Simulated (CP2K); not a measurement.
**PM6 run of CH5B2N (SMILES B/C=N\B)**

Aim: the vertical electron affinity of CH5B2N at PM6, from 2 runs. 

The results are computed with CP2K 2026.2.

1 further run of the same task is left out (set aside as unsound or not needed).

### 1 Starting point

CH5B2N: 9 atoms, total charge 0, spin state singlet. As SMILES, `B/C=N\B`. The coordinates come from a GFN2-xTB relaxation.

Bond lengths: B1–C2 1.552 Å, C2–N3 1.259 Å, N3–B4 1.323 Å, B1–H5 1.169 Å, B1–H6 1.167 Å, C2–H7 1.097 Å, B4–H8 1.171 Å, B4–H9 1.171 Å. Angles: B1–C2–N3 123.6°, C2–N3–B4 177.7°, B1–C2–H7 120.2°, N3–C2–H7 116.2°, C2–B1–H5 119.6°, C2–B1–H6 119.3°, N3–B4–H8 119.0°, N3–B4–H9 119.0°, H5–B1–H6 121.1°, H8–B4–H9 122.0°.

### 2 A single-point energy at PM6

The input, job.inp:

```
&GLOBAL
  PROJECT_NAME job
  RUN_TYPE ENERGY
  PRINT_LEVEL MEDIUM
&END GLOBAL
&FORCE_EVAL
  METHOD QUICKSTEP
  &DFT
    CHARGE 0
    MULTIPLICITY 1
    &QS
      METHOD PM6
      EPS_DEFAULT 1.0E-10
      &SE
        &COULOMB
          CUTOFF [angstrom] 50
          RC_RANGE [angstrom] 0
        &END COULOMB
        &EXCHANGE
          CUTOFF [angstrom] 50
          RC_RANGE [angstrom] 0
        &END EXCHANGE
      &END SE
    &END QS
    &POISSON
      PERIODIC NONE
      POISSON_SOLVER ANALYTIC
    &END POISSON
    &SCF
      SCF_GUESS ATOMIC
      EPS_SCF 1.0E-07
      MAX_SCF 150
      &DIAGONALIZATION
        ALGORITHM STANDARD
      &END DIAGONALIZATION
      &MIXING
        METHOD DIRECT_P_MIXING
        ALPHA 0.4
      &END MIXING
    &END SCF
    &PRINT
      &MOMENTS
        PERIODIC F
        REFERENCE COM
        MAX_MOMENT 1
      &END MOMENTS
      &MO ON
        ENERGIES T
        OCCUPATION_NUMBERS T
        NDIGITS 6
        &EACH
          QS_SCF 0
        &END EACH
        ADD_LAST NUMERIC
      &END MO
      &HIRSHFELD OFF
      &END HIRSHFELD
    &END PRINT
  &END DFT
  &SUBSYS
    &CELL
      ABC [angstrom] 13 13.6 14.2
      PERIODIC NONE
    &END CELL
    &COORD
      B      0.539990     1.415410    -0.947970
      C      0.523830    -0.108440    -0.653590
      N     -0.128100    -0.628900     0.289170
      B     -0.838410    -1.129140     1.287100
      H      1.086260     1.813000    -1.901550
      H     -0.001240     2.144460    -0.214920
      H      1.098010    -0.799300    -1.284060
      H     -1.945560    -1.455590     1.088480
      H     -0.334780    -1.251500     2.337330
    &END COORD
    &TOPOLOGY
      &CENTER_COORDINATES
      &END CENTER_COORDINATES
    &END TOPOLOGY
  &END SUBSYS
&END FORCE_EVAL
```

Run with:

```sh
OMP_NUM_THREADS=1 cp2k.psmp -i job.inp -o job.out
```

The log of the run:

```text
CP2K| version string:                                       CP2K version 2026.2
[...]
 GLOBAL| Method name                                                        CP2K
[...]
 GLOBAL| Run type                                                         ENERGY
[...]
                             - Atoms:                                          9
[...]
                             - Spherical basis functions:                     21
[...]
 Number of electrons:                                                         20
[...]
     1 P_Mix/Diag. 0.40E+00    0.0     0.64380106       -11.9842899039 -1.20E+01
[...]
    18 DIIS/Diag.  0.46E-07    0.0     0.00000008       -17.6105587124 -4.97E-14
  *** SCF run converged in    18 steps ***
  Core-core repulsion energy [eV]:                           1022.66150062085603
  Core Hamiltonian energy [eV]:                              -726.93910751696353
  Two-electron integral energy [eV]:                        -1549.86013230874096
  Electronic energy [eV]:                                   -1501.86917367133401
  Total energy [eV]:                                         -479.20767305047804
  Atomic reference energy [eV]:                               480.83761593562917
  Heat of formation [kcal/mol]:                                37.58737884433243
[...]
 SE_DIPOLE| Moment [Debye]         -0.82457907      -0.50924305       1.16271471
 SE_DIPOLE| Derivative [a.u.]       0.00000000       0.00000000       0.00000000
 ENERGY| Total FORCE_EVAL ( QS ) energy [hartree]            -17.610558712361041
[...]
```

It took 0.93 s on 1 thread of Intel Xeon 6975P-C (Granite Rapids), shared host; peak memory 0.18 GiB.

### 3 The doublet anion

The input, gas.inp:

```
&GLOBAL
 PROJECT_NAME gas
 RUN_TYPE ENERGY
 PRINT_LEVEL MEDIUM
&END GLOBAL

&FORCE_EVAL
 METHOD QS
 &DFT
  CHARGE -1
  MULTIPLICITY 2
  UNRESTRICTED_KOHN_SHAM T
  &QS
   METHOD PM6
   EPS_DEFAULT 1.0E-10
   &SE
    &COULOMB
     CUTOFF [angstrom] 50
     RC_RANGE [angstrom] 0
    &END COULOMB
    &EXCHANGE
     CUTOFF [angstrom] 50
     RC_RANGE [angstrom] 0
    &END EXCHANGE
   &END SE
  &END QS
  # no periodic images
  &POISSON
   PERIODIC NONE
   POISSON_SOLVER ANALYTIC
  &END POISSON
  &SCF
   SCF_GUESS ATOMIC
   EPS_SCF 1.0E-07
   MAX_SCF 150
   ADDED_MOS 8
   &DIAGONALIZATION
    ALGORITHM STANDARD
   &END DIAGONALIZATION
   &MIXING
    METHOD DIRECT_P_MIXING
    ALPHA 0.4
   &END MIXING
  &END SCF
  # extra output
  &PRINT
   &MOMENTS
    PERIODIC F
    REFERENCE COM
    MAX_MOMENT 1
   &END MOMENTS
   &MO ON
    ENERGIES T
    OCCUPATION_NUMBERS T
    NDIGITS 6
    &EACH
     QS_SCF 0
    &END EACH
    ADD_LAST NUMERIC
   &END MO
   &HIRSHFELD OFF
   &END HIRSHFELD
  &END PRINT
 &END DFT
 # atoms, cell and kinds
 &SUBSYS
  &CELL
   ABC [angstrom] 13 13.6 14.2
   PERIODIC NONE
  &END CELL
  &COORD
   B      0.539990     1.415410    -0.947970
   C      0.523830    -0.108440    -0.653590
   N     -0.128100    -0.628900     0.289170
   B     -0.838410    -1.129140     1.287100
   H      1.086260     1.813000    -1.901550
   H     -0.001240     2.144460    -0.214920
   H      1.098010    -0.799300    -1.284060
   H     -1.945560    -1.455590     1.088480
   H     -0.334780    -1.251500     2.337330
  &END COORD
  &TOPOLOGY
   &CENTER_COORDINATES
   &END CENTER_COORDINATES
  &END TOPOLOGY
 &END SUBSYS
&END FORCE_EVAL
```

Run with:

```sh
OMP_NUM_THREADS=1 cp2k.psmp gas.inp > gas.out
```

The log of the run:

```text
CP2K| version string:                                       CP2K version 2026.2
[...]
 GLOBAL| Method name                                                        CP2K
[...]
 GLOBAL| Run type                                                         ENERGY
[...]
                             - Atoms:                                          9
[...]
                             - Spherical basis functions:                     21
[...]
 Number of electrons:                                                         11
[...]
     1 P_Mix/Diag. 0.40E+00    0.0     0.34270035       -12.1072738981 -1.21E+01
[...]
    32 DIIS/Diag.  0.79E-07    0.0     0.00000009       -17.6674690313 -1.07E-13
  *** SCF run converged in    32 steps ***
  Core-core repulsion energy [eV]:                           1022.66150062085603
  Core Hamiltonian energy [eV]:                              -744.96797650240615
  Two-electron integral energy [eV]:                        -1516.89961140391870
  Electronic energy [eV]:                                   -1503.41778220436549
  Total energy [eV]:                                         -480.75628158350952
  Atomic reference energy [eV]:                               480.83761593562917
  Heat of formation [kcal/mol]:                                 1.87561486603736
[...]
 SE_DIPOLE| Moment [Debye]         -0.18022602       3.19685089      -0.33435608
 SE_DIPOLE| Derivative [a.u.]       0.00000000       0.00000000       0.00000000
 ENERGY| Total FORCE_EVAL ( QS ) energy [hartree]            -17.667469031262677
[...]
```

Wall time 0.93 s (1 thread of Intel Xeon 6975P-C (Granite Rapids), shared host); peak memory 0.18 GiB.

### 4 Summary of results

Level: PM6.

```
                                         quantity          value
                     singlet CH5B2N: total energy   -17.61056 Eh
                    singlet CH5B2N: dipole moment         1.51 D
                      singlet CH5B2N: HOMO energy      -10.03 eV
                singlet CH5B2N: heat of formation  37.6 kcal/mol
                      doublet anion: total energy   -17.66747 Eh
doublet anion: HOMO energy (highest over α and β)       -2.05 eV
 doublet anion: LUMO energy (lowest over α and β)        5.17 eV
                 doublet anion: heat of formation   1.9 kcal/mol
vertical electron affinity (to the doublet anion)       1.549 eV
```

In words: At fixed nuclei the extra electron is bound by 1.55 eV (36 kcal/mol). A minimal valence basis can't be trusted even for the sign of an electron affinity.
